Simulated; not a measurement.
# CaIn2O3: from a guess to a relaxed structure, part 3 of 3

Aim: relax a trial structure of CaIn2O3 and see where it ends.

DFT PBE, scalar-relativistic, plane waves, PAW. Earlier steps stand in the parts before.

**6. Final relaxation**

The end of the coarse run is made exact in the group found at a tolerance of 0.06 Å and reduced to its primitive cell.

input.yaml

```yaml
crystal:
  lattice:
    - [3.4857029719, 0.0, 0.0]
    - [-1.7428514859, 3.0187073237, 0.0]
    - [0.0, 0.0, 8.5262984387]
  atoms:
    - { symbol: Ca, position: [0.0, 0.0, 0.5] }
    - { symbol: In, position: [0.6666666667, 0.3333333333, 0.1673527718] }
    - { symbol: In, position: [0.3333333333, 0.6666666667, 0.8326472282] }
    - { symbol: O, position: [0.0, 0.0, 0.0] }
    - { symbol: O, position: [0.3333333333, 0.6666666667, 0.3456786714] }
    - { symbol: O, position: [0.6666666667, 0.3333333333, 0.6543213286] }
basis:
  ecutwfc: 420
kpoints:
  mp_grid: { grid: [12, 12, 6] }
hamiltonian:
  xc: pbe
scf:
  occupations: { method: gaussian, width: 0.1 }
output:
  forces: true
  stress: true
  eigenvalues: true
relax:
  adjacent_minimum: "off"
  f_tol: 0.01
  max_steps: 80
  cell: { stress_tol: 0.05 }
```

Run with:

```bash
$ dft run input.yaml --threads 1 --pin off --max-ram 2560MiB --backend cpu --events-out ev --progress --plain --runs-dir out
```

What it wrote:

```text
Warning: RAYON_NUM_THREADS=1 ignored (pool sized by the plan → 1); use --threads N
Engine: dft, aarch64-unknown-linux-gnu
Pseudopotentials: kind: paw
Pseudopotential: Ca, paw, valence charge 10, recommended cutoff 420 eV (normal), Ca.paw
Pseudopotential: In, paw, valence charge 13, recommended cutoff 420 eV (normal), In.paw
Pseudopotential: O, paw, valence charge 6, recommended cutoff 420 eV (normal), O.paw
Functional definition: PBE
  parameter kappa = 0.804
  parameter beta = 0.06672455060314922
  exchange = pbe_x(kappa = kappa, mu = beta*pi^2/3)
  correlation = pbe_c(beta = beta)
Crystal: 6 atoms, lattice volume = 89.716 Å³
Basis set: ecut = 420 eV, 1739 PW (Γ), exchange–correlation on 48×48×120 points (8 copies of the dense FFT grid, shifted against one another)
Bands: 33, of which v1, the nominal top of the filled ones, is band 27 counted from 1 (26 counted from 0)
Symmetry: 12 space group operations
Space group: P-3m1 (ITA 164), of the structure as read, at distance tolerance 4.5e-5 Å
k-points: 100 of 864
Non-local potential: Ca, projectors of the file, l = 0: 3, l = 1: 2, l = 2: 2
Non-local potential: In, projectors of the file, l = 0: 2, l = 1: 2, l = 2: 2, l = 3: 2
Non-local potential: O, projectors of the file, l = 0: 2, l = 1: 2, l = 2: 1
PAW form: soft (Blöchl's): semilocal exchange-correlation on the pseudo side does not see the compensation charge
PAW one-centre angular grid: Ca, 110 points (default); XC on 64 Gauss nodes
PAW one-centre angular grid: In, 590 points (default); XC on 64 Gauss nodes
PAW one-centre angular grid: O, 110 points (default); XC on 64 Gauss nodes
Initial density: superposition of atomic densities (neutral atoms: chi_scale 0, normalization atom), corrected by the library's trained network
Initial wavefunctions: pseudopotential atomic-orbital guess
Functional: x = pbe(κ = 0.804, μ = 0.2195149727645171), c = pbe(β = 0.06672455060314922)
SCF iter   1: F=—  HF=-14716.458556 eV  |F-HF|=—  |Δ(HF+E_count)|=         —  Δρ=3.07e-3  dr2=1.12e-2  ethr=1.77e-3  ⟨swp⟩=8.8  Hψ=16216  notcnv=0
preconditioner: auto → Kerker (q_TF=auto, 2.507 Å⁻¹)  [metal: Δε(μ)=0.007 eV  Ē_g=15.127 eV  σ=0.100 eV  W_gap=0.04  n_scr=24 (ndim 8)  ℏωp=28.3 eV  f_vac=0.000  D(μ)=2.19/eV (n_scr^D=10)]
SCF iter   2: F=—  HF=-14716.458601 eV  |F-HF|=—  |Δ(HF+E_count)|=   4.50e-5  Δρ=1.62e-3  dr2=3.88e-3  ethr=2.07e-5  ⟨swp⟩=1.5  Hψ=4232  notcnv=0
SCF iter   3: F=—  HF=-14716.458224 eV  |F-HF|=—  |Δ(HF+E_count)|=   3.77e-4  Δρ=6.94e-4  dr2=6.91e-4  ethr=7.18e-6  ⟨swp⟩=2.0  Hψ=3966  notcnv=0
SCF iter   4: F=—  HF=-14716.458114 eV  |F-HF|=—  |Δ(HF+E_count)|=   1.10e-4  Δρ=2.14e-4  dr2=7.83e-5  ethr=1.28e-6  ⟨swp⟩=2.0  Hψ=4053  notcnv=0
SCF iter   5: F=—  HF=-14716.458122 eV  |F-HF|=—  |Δ(HF+E_count)|=   8.31e-6  Δρ=5.51e-5  dr2=4.88e-6  ethr=1.45e-7  ⟨swp⟩=2.0  Hψ=4202  notcnv=0
SCF iter   6: F=—  HF=-14716.458124 eV  |F-HF|=—  |Δ(HF+E_count)|=   1.33e-6  Δρ=1.59e-5  dr2=9.47e-7  ethr=9.04e-9  ⟨swp⟩=2.3  Hψ=4963  notcnv=0
SCF iter   7: F=—  HF=-14716.458124 eV  |F-HF|=—  |Δ(HF+E_count)|=   3.18e-9  Δρ=7.77e-6  dr2=2.57e-7  ethr=1.75e-9  ⟨swp⟩=1.7  Hψ=3456  notcnv=0
SCF iter   8: F=-14716.458124 eV  HF=-14716.458124 eV  |F-HF|=4.69e-8  |Δ(HF+E_count)|=   3.75e-8  Δρ=4.02e-6  dr2=5.45e-8  ethr=1.85e-10  ⟨swp⟩=8.3  Hψ=12863  notcnv=0
SCF 1 converged in 8 iterations: F = -14716.458124 eV  dr2 = 5.45e-8
relax step   1: F+E_penalty+E_count = -14716.45812355 eV  Δ(F+E_penalty+E_count) = +0.000e0 eV  max|allowed force component| = 8.620e-2 eV/Å  Δτ_max = 0.0000 Å  P = +0.057 GPa  Ω = 89.716 Å³  (8 SCF iters, dr2 threshold 1.00e-7 eV, accepted)
Crystal: 6 atoms, lattice volume = 89.688 Å³
Initial density: handed on by an earlier stage of this run
Initial wavefunctions: those handed on with the density
iter 1 solved again at ethr=8.00e-7 eV; its pass at ethr=3.10e-3 eV (dr2=4.32e-4 eV) is discarded
SCF iter   1: F=—  HF=-14716.458902 eV  |F-HF|=—  |Δ(HF+E_count)|=         —  Δρ=8.58e-4  dr2=4.36e-4  ethr=8.00e-7  ⟨swp⟩=2.0  Hψ=16858  notcnv=0
preconditioner: auto → Kerker (q_TF=auto, 2.507 Å⁻¹)  [metal: Δε(μ)=0.021 eV  Ē_g=15.134 eV  σ=0.100 eV  W_gap=0.12  n_scr=24 (ndim 8)  ℏωp=28.3 eV  f_vac=0.000  D(μ)=2.16/eV (n_scr^D=10)]
SCF iter   2: F=—  HF=-14716.458827 eV  |F-HF|=—  |Δ(HF+E_count)|=   7.46e-5  Δρ=4.01e-4  dr2=1.02e-4  ethr=8.00e-7  ⟨swp⟩=2.4  Hψ=5135  notcnv=0
SCF iter   3: F=—  HF=-14716.458802 eV  |F-HF|=—  |Δ(HF+E_count)|=   2.50e-5  Δρ=6.91e-5  dr2=1.36e-5  ethr=1.88e-7  ⟨swp⟩=2.0  Hψ=5304  notcnv=0
SCF iter   4: F=—  HF=-14716.458800 eV  |F-HF|=—  |Δ(HF+E_count)|=   1.81e-6  Δρ=2.87e-5  dr2=4.80e-6  ethr=2.52e-8  ⟨swp⟩=2.1  Hψ=4425  notcnv=0
SCF iter   5: F=—  HF=-14716.458800 eV  |F-HF|=—  |Δ(HF+E_count)|=   8.42e-7  Δρ=9.68e-6  dr2=4.80e-7  ethr=8.88e-9  ⟨swp⟩=2.0  Hψ=3787  notcnv=0
SCF iter   6: F=-14716.458799 eV  HF=-14716.458799 eV  |F-HF|=6.57e-8  |Δ(HF+E_count)|=   7.22e-8  Δρ=4.85e-6  dr2=8.44e-8  ethr=8.60e-10  ⟨swp⟩=5.2  Hψ=11511  notcnv=0
SCF 2 converged in 6 iterations: F = -14716.458799 eV  dr2 = 8.44e-8
relax step   2: F+E_penalty+E_count = -14716.45879941 eV  Δ(F+E_penalty+E_count) = -6.759e-4 eV  max|allowed force component| = 4.427e-2 eV/Å  Δτ_max = 0.0117 Å  P = +0.082 GPa  Ω = 89.688 Å³  energy of the carried Pulay correction = +6.984e-5 eV  (6 SCF iters, dr2 threshold 4.64e-7 eV, accepted)
Crystal: 6 atoms, lattice volume = 89.769 Å³
iter 1 solved again at ethr=2.90e-7 eV; its pass at ethr=3.10e-3 eV (dr2=1.57e-4 eV) is discarded
SCF iter   1: F=—  HF=-14716.458907 eV  |F-HF|=—  |Δ(HF+E_count)|=         —  Δρ=4.11e-4  dr2=1.59e-4  ethr=2.90e-7  ⟨swp⟩=2.0  Hψ=16510  notcnv=0
preconditioner: auto → Kerker (q_TF=auto, 2.507 Å⁻¹)  [metal: Δε(μ)=0.016 eV  Ē_g=15.130 eV  σ=0.100 eV  W_gap=0.09  n_scr=24 (ndim 8)  ℏωp=28.3 eV  f_vac=0.000  D(μ)=2.16/eV (n_scr^D=10)]
SCF iter   2: F=—  HF=-14716.458876 eV  |F-HF|=—  |Δ(HF+E_count)|=   3.18e-5  Δρ=1.81e-4  dr2=3.86e-5  ethr=2.90e-7  ⟨swp⟩=2.5  Hψ=5005  notcnv=0
SCF iter   3: F=—  HF=-14716.458887 eV  |F-HF|=—  |Δ(HF+E_count)|=   1.13e-5  Δρ=2.37e-5  dr2=2.30e-6  ethr=7.16e-8  ⟨swp⟩=2.0  Hψ=4864  notcnv=0
SCF iter   4: F=—  HF=-14716.458887 eV  |F-HF|=—  |Δ(HF+E_count)|=   1.20e-7  Δρ=9.62e-6  dr2=5.03e-7  ethr=4.26e-9  ⟨swp⟩=2.1  Hψ=4591  notcnv=0
iter 5 did not close the SCF: its close was put off for the readings that it lacked (scf_convergence_deferred on its scf_iter line)
SCF iter   5: F=-14716.458887 eV  HF=-14716.458887 eV  |F-HF|=9.42e-8  |Δ(HF+E_count)|=   7.90e-8  Δρ=4.33e-6  dr2=1.09e-7  ethr=9.31e-10  ⟨swp⟩=1.4  Hψ=3344  notcnv=0
SCF iter   6: F=-14716.458887 eV  HF=-14716.458887 eV  |F-HF|=8.70e-9  |Δ(HF+E_count)|=   1.46e-8  Δρ=2.12e-6  dr2=1.25e-8  ethr=2.02e-10  ⟨swp⟩=3.1  Hψ=10302  notcnv=0
SCF 3 converged in 6 iterations: F = -14716.458887 eV  dr2 = 1.25e-8
relax step   3: F+E_penalty+E_count = -14716.45888661 eV  Δ(F+E_penalty+E_count) = -8.720e-5 eV  max|allowed force component| = 3.560e-3 eV/Å  Δτ_max = 0.0033 Å  P = -0.009 GPa  Ω = 89.769 Å³  energy of the carried Pulay correction = -1.316e-4 eV  (6 SCF iters, dr2 threshold 1.23e-7 eV, accepted)
Initial wavefunctions: pseudopotential atomic-orbital guess (no wavefunctions were taken with the density)
iter 1 solved again at ethr=1.64e-6 eV; its pass at ethr=3.10e-3 eV (dr2=8.87e-4 eV) is discarded
SCF iter   1: F=—  HF=-14716.459039 eV  |F-HF|=—  |Δ(HF+E_count)|=         —  Δρ=8.37e-6  dr2=2.31e-8  ethr=1.64e-6  ⟨swp⟩=2.6  Hψ=22783  notcnv=0
eigensolver tolerance schedule: the retry pair's looser diagonalisation over-reported the residual by 38479.53 of it (diagonalisation noise at an unbounded share of the residual, at the tolerance the schedule requests for it); recorded, not acted on — ethr = c·dr2/N_el stays at c = 1.0e-1
SCF iter   2: F=—  HF=-14716.459062 eV  |F-HF|=—  |Δ(HF+E_count)|=   2.31e-5  Δρ=4.32e-6  dr2=9.98e-9  ethr=4.27e-11  ⟨swp⟩=3.1  Hψ=8669  notcnv=0
SCF iter   3: F=—  HF=-14716.459062 eV  |F-HF|=—  |Δ(HF+E_count)|=   7.72e-9  Δρ=8.74e-7  dr2=3.24e-9  ethr=1.85e-11  ⟨swp⟩=2.3  Hψ=4623  notcnv=0
SCF iter   4: F=—  HF=-14716.459062 eV  |F-HF|=—  |Δ(HF+E_count)|=  2.33e-10  Δρ=4.30e-7  dr2=1.35e-9  ethr=6.01e-12  ⟨swp⟩=1.0  Hψ=3302  notcnv=0
SCF iter   5: F=—  HF=-14716.459062 eV  |F-HF|=—  |Δ(HF+E_count)|=  2.20e-10  Δρ=2.10e-7  dr2=1.54e-10  ethr=2.50e-12  ⟨swp⟩=2.0  Hψ=3658  notcnv=0
SCF iter   6: F=-14716.459062 eV  HF=-14716.459062 eV  |F-HF|=0.00e0  |Δ(HF+E_count)|=  2.00e-11  Δρ=7.80e-8  dr2=1.03e-11  ethr=1.00e-12  ⟨swp⟩=4.8  Hψ=11160  notcnv=0
SCF 4 converged in 6 iterations: F = -14716.459062 eV  dr2 = 1.03e-11
relax step   4: F+E_penalty+E_count = -14716.45906249 eV  Δ(F+E_penalty+E_count) = -1.759e-4 eV  max|allowed force component| = 3.599e-3 eV/Å  Δτ_max = 0.0000 Å  P = -0.008 GPa  Ω = 89.769 Å³  stress off target by 1.15e-2 GPa  SCF on the basis re-selected at this cell (its energy is not comparable with the rows above)  (6 SCF iters)
basis re-selected at this cell: Δ(F+E_penalty+E_count) = -1.759e-4 eV, ΔP = +0.002 GPa vs the last step (what re-selecting the basis moved, of the pressure what is left beyond the Pulay correction that the steps carried, after the strain that the cell walked since its last selection, with what the two solves' SCF thresholds leave and, on support functions, any second-order correction that the steps lacked; it is no measure of the basis error at this ecutwfc). This SCF's stress stands 1.15e-2 GPa from its target on what of the cell is left free (relax.cell.stress_tol is 5.00e-2 GPa) and its largest allowed force component is 3.60e-3 eV/Å (relax.f_tol is 1.00e-2 eV/Å): within both
SCF converged after 6 iterations
Free energy (F): -14716.459062 eV
Harris-Foulkes:  -14716.459062 eV  (|F-HF|=0.00e0)
Internal energy: -14716.448247 eV  (E = F + TS)
E sigma→0 (E₀):  -14716.453655 eV
Entropy (-TS):   -0.010816 eV (-1.803 meV/atom)
Fermi energy:    10.911669 eV
--- Per-component energies (eV) ---
  E_band       = -118.007860
  E_kinetic    = 1285.040259
  E_local      = -3466.892331  (includes V_loc(G=0)·N_el)
  E_nonlocal   = 943.483871
  E_hartree    = 1274.381791
  E_xc         = -790.585308
  E_vxc        = -653.851863  (∫ρ·V_xc dr)
  E_paw        = -9639.782183  (= ΣΔE_a)
  E_vpaw       = -774.558515  (= ΣTr[D̂ρ^β])
  E_aug_tail   = 0.007109  (compensation charges beyond the density's cutoff)
  E_ewald      = -4322.101455
  E_smearing   = -0.010816  (= −TS)
  E_closure    = 0.000000  (closes the sum)
  Σ components = -14716.459062   (vs F -14716.459062, Δ=0.00e0)
--- Forces (eV/Å), atoms counted from 1 ---
  atom   1  Ca     0.00000000     0.00000000     0.00000000
  atom   2  In     0.00000000    -0.00000000     0.00359874
  atom   3  In    -0.00000000     0.00000000    -0.00359874
  atom   4  O      0.00000000     0.00000000     0.00000000
  atom   5  O     -0.00000000     0.00000000     0.00084670
  atom   6  O      0.00000000    -0.00000000    -0.00084670
  max |Σ_I F_I| component: 2.31e-18 eV/Å
--- Stress (GPa, compression-positive) ---
       -0.005557       0.000000      -0.000000
        0.000000      -0.005557       0.000000
       -0.000000       0.000000      -0.011475
  P = ⅓ Tr σ = -0.0075 GPa (-0.075 kbar)
--- Band table (eV; the first three rows and the last of 100) ---
  k-point 0: bands = ["-29.5723", "-10.9936", "-10.4434", "-10.4434", "-8.3190", "-7.6128", "-7.0299", "-4.1764", "-4.1627", "-4.1627", "-4.1480", "-4.1221", "-4.1221", "-4.0138", "-4.0138", "-3.9620", "-3.9620", "3.4570", "4.3300", "7.0813", "7.0813", "7.2107", "7.2107", "7.3348", "7.7897", "7.8030", "7.8030", "11.1614", "11.6205", "14.9240", "15.1532", "15.1532", "15.9276"]
  k-point 1: bands = ["-29.5723", "-10.9939", "-10.4435", "-10.4435", "-8.3109", "-7.6304", "-7.0199", "-4.1775", "-4.1629", "-4.1629", "-4.1473", "-4.1219", "-4.1219", "-4.0137", "-4.0137", "-3.9621", "-3.9621", "3.4213", "4.4089", "7.0087", "7.0584", "7.0584", "7.2412", "7.2412", "7.7942", "7.7942", "8.1595", "10.8252", "11.9161", "14.8904", "15.1590", "15.1590", "15.8011"]
  k-point 2: bands = ["-29.5723", "-10.9945", "-10.4435", "-10.4435", "-8.2935", "-7.6651", "-7.0010", "-4.1796", "-4.1631", "-4.1631", "-4.1460", "-4.1216", "-4.1216", "-4.0134", "-4.0134", "-3.9624", "-3.9624", "3.3610", "4.5676", "6.6408", "7.0274", "7.0274", "7.2896", "7.2896", "7.7759", "7.7759", "8.6582", "10.3545", "12.2643", "14.7871", "15.1707", "15.1707", "15.6066"]
  k-point 99: bands = ["-29.5154", "-10.8863", "-10.8863", "-10.6309", "-8.0578", "-7.1944", "-7.1944", "-4.1163", "-4.1163", "-4.0845", "-4.0512", "-4.0303", "-3.9607", "-3.9607", "-3.8576", "-3.8576", "-3.6508", "4.3718", "4.3718", "5.4359", "5.7678", "5.7678", "6.7853", "6.9500", "6.9500", "7.0637", "11.5066", "11.5066", "13.6199", "14.1205", "14.1205", "14.4099", "15.1276"]
--- Relaxed structure (3 steps of the walk, 3 accepted, 1 SCFs on fresh bases) ---
  F+E_penalty+E_count = -14716.45906249 eV   max|allowed force component| = 3.599e-3 eV/Å   (the final SCF, on the basis selected at the relaxed cell)
  cell:  # Å, volume = 89.7691 Å³
    - [3.4848476438721727, -2.8860484078824635e-11, 8.79761536349182e-31]
    - [-1.7424238219110926, 3.0179665879260784, -1.775795859893783e-30]
    - [2.1539209349190097e-30, -3.775230630481344e-30, 8.535497835141122]
  atoms:
    - { symbol: Ca, position: [-3.091858246566846e-35, -1.4066974972515338e-35, 0.5] }
    - { symbol: In, position: [0.6666666666666665, 0.33333333333333326, 0.1675773680606632] }
    - { symbol: In, position: [0.3333333333333333, 0.6666666666666665, 0.8324226319393367] }
    - { symbol: O, position: [1.0763872172896884e-35, -1.4731556466763894e-35, 1.6954636376389254e-20] }
    - { symbol: O, position: [0.3333333333333333, 0.6666666666666665, 0.34464719899529134] }
    - { symbol: O, position: [0.6666666666666665, 0.33333333333333326, 0.6553528010047086] }
```

Run time: 68 s. Hardware: 1 thread of Arm Neoverse V1, shared host; peak memory 0.56 GiB.

The steps of the relaxation:

| step | energy from step 1 (eV/cell) | largest force component (eV/Å) | pressure (GPa) | volume (Å³) |
| --- | --- | --- | --- | --- |
| 1 | 0.0000 | 0.0862 | 0.06 | 89.72 |
| 2 | -0.0007 | 0.0443 | 0.08 | 89.69 |
| 3 | -0.0008 | 0.0036 | -0.01 | 89.77 |
| 4 | -0.0009 | 0.0036 | -0.01 | 89.77 |

Step 1 is the start. Step 4 repeats the geometry before it on a plane-wave basis chosen anew for that cell, so its energy need not be comparable with the rows above.

|  | before | after | change |
| --- | --- | --- | --- |
| a (Å) | 3.486 | 3.485 | 0.0 % |
| b (Å) | 3.486 | 3.485 | 0.0 % |
| c (Å) | 8.526 | 8.535 | +0.1 % |
| volume (Å³/atom) | 14.95 | 14.96 | +0.1 % |
| shortest distance (Å) | 2.404 | 2.410 | +0.2 % |
| space group (0.01 Å) | P-3m1 | P-3m1 | same |

The run keeps the 12 symmetry operations of the start, so it could not have lowered the symmetry.

**7. Outcome**

The summary covers parts 1 to 3. Changes of volume or cell count from the first structure of part 1.

```
                                                              quantity                                                                       value
                                symmetry at the end (tolerance 0.05 Å)                                                 space group P-3m1 (No. 164)
                                                     conventional cell  a = 3.485 Å, b = 3.485 Å, c = 8.535 Å, α = 90.00°, β = 90.00°, γ = 120.00°
                                                                volume                                                               14.96 Å³/atom
energy over the elements (uncorrected; H, N, O, F and Cl as molecules)                                                               -1.50 eV/atom
                                                       gap on the mesh                                                                none (metal)
```

What this shows: The space group P-3m1 (No. 164) is kept, and the volume per atom grows by 7.1 % from the first guess. A negative formation energy is needed for stability but isn't enough; other structures and compounds were not set against it here. No finished test with a distortion of lower symmetry is shown, so the end may be a saddle point. Other magnetic orders were not searched.
